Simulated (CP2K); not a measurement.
**C6H12Cl4Si4 (SMILES Cl[Si@]12C[Si@]3(Cl)C[Si@](Cl)(C1)C[Si@](Cl)(C2)C3): PM3**

Aim: the vertical singlet–triplet gap of C6H12Cl4Si4 at PM3, from 2 runs. 

The calculation is run with CP2K 2026.2.

3 further runs of the same task are left out: 2 that didn't finish, 1 set aside as unsound or not needed.

**1. Starting point**

The species is C6H12Cl4Si4 (26 atoms), meant as a singlet with charge 0. SMILES: `Cl[Si@]12C[Si@]3(Cl)C[Si@](Cl)(C1)C[Si@](Cl)(C2)C3`. The shape is that of a GFN2-xTB optimisation. This is one conformer, not always the lowest.

Some bond lengths: Cl1–Si2 2.037 Å, Si2–C3 1.902 Å, C3–Si4 1.902 Å, Si4–Cl5 2.037 Å, Si4–C6 1.902 Å, C6–Si7 1.902 Å, Si7–Cl8 2.037 Å, Si2–C9 1.902 Å, Si7–C9 1.902 Å, Si7–C10 1.902 Å, C10–Si11 1.902 Å, Si11–Cl12 2.037 Å, Si2–C13 1.902 Å, Si11–C13 1.902 Å, Si4–C14 1.902 Å, Si11–C14 1.902 Å. Some angles: Cl1–Si2–C3 110.4°, Cl1–Si2–C9 110.4°, Cl1–Si2–C13 110.3°, C3–Si2–C9 108.5°, C3–Si2–C13 108.6°, C9–Si2–C13 108.6°, Si2–C3–Si4 111.3°, C3–Si4–Cl5 110.4°, C3–Si4–C6 108.6°, C3–Si4–C14 108.6°.

**2. The energy at PM3**

Input file calc.inp:

```
&GLOBAL
 PROJECT calc
 RUN_TYPE ENERGY
 PRINT_LEVEL MEDIUM
&END
&FORCE_EVAL
 METHOD Quickstep
 &DFT
  &QS
   METHOD PM3
   EPS_DEFAULT 1.0E-10
   &SE
    &COULOMB
     CUTOFF [angstrom] 50
     RC_RANGE [angstrom] 0
    &END
    &EXCHANGE
     CUTOFF [angstrom] 50
     RC_RANGE [angstrom] 0
    &END
   &END
  &END
  &POISSON
   PERIODIC NONE
   POISSON_SOLVER ANALYTIC
  &END
  &SCF
   SCF_GUESS ATOMIC
   EPS_SCF 1.0E-07
   MAX_SCF 100
   &DIAGONALIZATION
    ALGORITHM STANDARD
   &END
   &MIXING
    METHOD DIRECT_P_MIXING
    ALPHA 0.4
   &END
  &END
  &PRINT
   &MOMENTS
    PERIODIC F
    REFERENCE COM
    MAX_MOMENT 1
   &END
   &MO ON
    ENERGIES T
    OCCUPATION_NUMBERS T
    NDIGITS 6
    &EACH
     QS_SCF 0
    &END
    ADD_LAST NUMERIC
   &END
   &HIRSHFELD OFF
   &END
  &END
 &END
 &SUBSYS
  &CELL
   ABC 18.3 18.3 18.4
   PERIODIC NONE
  &END
  &COORD
   Cl    -3.958350     0.104350     0.009330
   Si    -1.922420     0.050410     0.004260
   C     -1.217650     1.720010    -0.573960
   Si     0.684520     1.698540    -0.586800
   Cl     1.409200     3.497440    -1.208930
   C      1.266940     0.311990    -1.751750
   Si     0.602260    -1.381130    -1.194740
   Cl     1.239530    -2.844260    -2.460270
   C     -1.298580    -1.308930    -1.171240
   C      1.218140    -1.720050     0.572930
   Si     0.635310    -0.367820     1.777430
   Cl     1.308570    -0.757280     3.659720
   C     -1.265970    -0.312810     1.752480
   C      1.297410     1.309620     1.171540
   H     -1.591910     1.954950    -1.568760
   H     -1.574370     2.517640     0.075150
   H      0.940640     0.521650    -2.768830
   H      2.354740     0.289490    -1.785690
   H     -1.674800    -1.129820    -2.176870
   H     -1.701880    -2.273770    -0.869010
   H      2.305040    -1.779710     0.581360
   H      0.863020    -2.692720     0.908640
   H     -1.623920     0.444610     2.447490
   H     -1.668150    -1.259180     2.109540
   H      0.986940     2.098240     1.854580
   H      2.385750     1.308560     1.192410
  &END
  &TOPOLOGY
   &CENTER_COORDINATES
   &END
  &END
 &END
&END
```

Run with:

```
$ OMP_NUM_THREADS=1 cp2k.psmp -i calc.inp > calc.out 2>&1
```

Standard output:

```text
CP2K| version string:                                       CP2K version 2026.2
[...]
 GLOBAL| Method name                                                        CP2K
[...]
 GLOBAL| Run type                                                         ENERGY
[...]
                             - Atoms:                                         26
[...]
                             - Spherical basis functions:                     68
[...]
 Number of electrons:                                                         80
[...]
     1 P_Mix/Diag. 0.40E+00    0.0     0.84208921       -74.2322157630 -7.42E+01
[...]
    18 DIIS/Diag.  0.57E-07    0.0     0.00000008       -90.5084453320 -3.41E-13
  *** SCF run converged in    18 steps ***
  Core-core repulsion energy [eV]:                          10814.16719876587194
  Core Hamiltonian energy [eV]:                             -3701.47511635239653
  Two-electron integral energy [eV]:                       -19151.10426120673583
  Electronic energy [eV]:                                  -13277.02724695576399
  Total energy [eV]:                                        -2462.86004818989204
  Atomic reference energy [eV]:                              2451.59666635252870
  Heat of formation [kcal/mol]:                              -259.73977618859686
[...]
 SE_DIPOLE| Moment [Debye]         -0.00003528       0.00029319      -0.00098632
 SE_DIPOLE| Derivative [a.u.]       0.00000000       0.00000000       0.00000000
 ENERGY| Total FORCE_EVAL ( QS ) energy [hartree]            -90.508445332025701
[...]
```

Wall time 0.28 s (1 thread of Arm Neoverse V1, shared host).

**3. The triplet, same level**

Input file qs.inp:

```
&GLOBAL
    PROJECT qs
    RUN_TYPE ENERGY
    PRINT_LEVEL MEDIUM
&END

&FORCE_EVAL
    METHOD QS
    &DFT
        CHARGE 0
        MULTIPLICITY 3
        UKS T
        &QS
            METHOD PM3
            EPS_DEFAULT 1.0E-10
            &SE
                &COULOMB
                    CUTOFF [angstrom] 50
                    RC_RANGE [angstrom] 0
                &END
                &EXCHANGE
                    CUTOFF [angstrom] 50
                    RC_RANGE [angstrom] 0
                &END
            &END
        &END
        &POISSON
            PERIODIC NONE
            POISSON_SOLVER ANALYTIC
        &END
        &SCF
            SCF_GUESS ATOMIC
            EPS_SCF 1.0E-07
            MAX_SCF 40
            &OT ON
                MINIMIZER CG
                PRECONDITIONER FULL_SINGLE_INVERSE
            &END
            &OUTER_SCF
                EPS_SCF 1.0E-07
                MAX_SCF 10
            &END
        &END
        &PRINT
            &MOMENTS
                PERIODIC F
                REFERENCE COM
                MAX_MOMENT 1
            &END
            &MO_CUBES
                NLUMO 3
                NHOMO -1
                WRITE_CUBE F
            &END
            &HIRSHFELD OFF
            &END
        &END
    &END
    &SUBSYS
        ! vacuum box
        &CELL
            ABC [angstrom] 18.3 18.3 18.4
            PERIODIC NONE
        &END
        &COORD
            Cl    -3.958350     0.104350     0.009330
            Si    -1.922420     0.050410     0.004260
            C     -1.217650     1.720010    -0.573960
            Si     0.684520     1.698540    -0.586800
            Cl     1.409200     3.497440    -1.208930
            C      1.266940     0.311990    -1.751750
            Si     0.602260    -1.381130    -1.194740
            Cl     1.239530    -2.844260    -2.460270
            C     -1.298580    -1.308930    -1.171240
            C      1.218140    -1.720050     0.572930
            Si     0.635310    -0.367820     1.777430
            Cl     1.308570    -0.757280     3.659720
            C     -1.265970    -0.312810     1.752480
            C      1.297410     1.309620     1.171540
            H     -1.591910     1.954950    -1.568760
            H     -1.574370     2.517640     0.075150
            H      0.940640     0.521650    -2.768830
            H      2.354740     0.289490    -1.785690
            H     -1.674800    -1.129820    -2.176870
            H     -1.701880    -2.273770    -0.869010
            H      2.305040    -1.779710     0.581360
            H      0.863020    -2.692720     0.908640
            H     -1.623920     0.444610     2.447490
            H     -1.668150    -1.259180     2.109540
            H      0.986940     2.098240     1.854580
            H      2.385750     1.308560     1.192410
        &END
        &TOPOLOGY
            &CENTER_COORDINATES
            &END
        &END
    &END
&END
```

Run with:

```
$ OMP_NUM_THREADS=1 cp2k.psmp -i qs.inp > qs.out 2>&1
```

Standard output:

```text
CP2K| version string:                                       CP2K version 2026.2
[...]
 GLOBAL| Method name                                                        CP2K
[...]
 GLOBAL| Run type                                                         ENERGY
[...]
                             - Atoms:                                         26
[...]
                             - Spherical basis functions:                     68
[...]
 Number of electrons:                                                         41
[...]
     1 OT CG       0.80E-01    0.0     0.09615336       -74.9120624478 -7.49E+01
[...]
    25 OT CG       0.23E+00    0.0     0.00000010       -90.3603142528 -8.92E-12
  *** SCF run converged in    25 steps ***
  Core-core repulsion energy [eV]:                          10814.16719876587194
  Core Hamiltonian energy [eV]:                             -3693.41411909331009
  Two-electron integral energy [eV]:                       -19159.16455240935829
  Electronic energy [eV]:                                  -13272.99639529798878
  Total energy [eV]:                                        -2458.82919653211729
  Atomic reference energy [eV]:                              2451.59666635252870
  Heat of formation [kcal/mol]:                              -166.78612136649014
[...]
 SE_DIPOLE| Moment [Debye]         -0.44923613       0.11698422      -0.52808648
 SE_DIPOLE| Derivative [a.u.]       0.00000000       0.00000000       0.00000000
 *** WARNING in qs_scf_post_se.F:140 :: Printing of MO cube files not ***
 *** implemented for Semi-Empirical method.                           ***
 ENERGY| Total FORCE_EVAL ( QS ) energy [hartree]            -90.360314252804471
[...]
```

Run time: 3.3 s. Hardware: 1 thread of Arm Neoverse V1, shared host.

**4. Outcome**

At PM3:

| quantity | value |
| --- | --- |
| singlet: total energy | -90.50845 Eh |
| singlet: dipole moment | 0.00 D |
| singlet: HOMO energy | -9.90 eV |
| singlet: heat of formation | -259.7 kcal/mol |
| triplet: total energy | -90.36031 Eh |
| triplet: dipole moment | 0.70 D |
| triplet: heat of formation | -166.8 kcal/mol |
| vertical energy of the triplet above the singlet | 4.031 eV |

What this shows: At this shape the triplet lies 4.03 eV (389 kJ/mol) above the singlet.
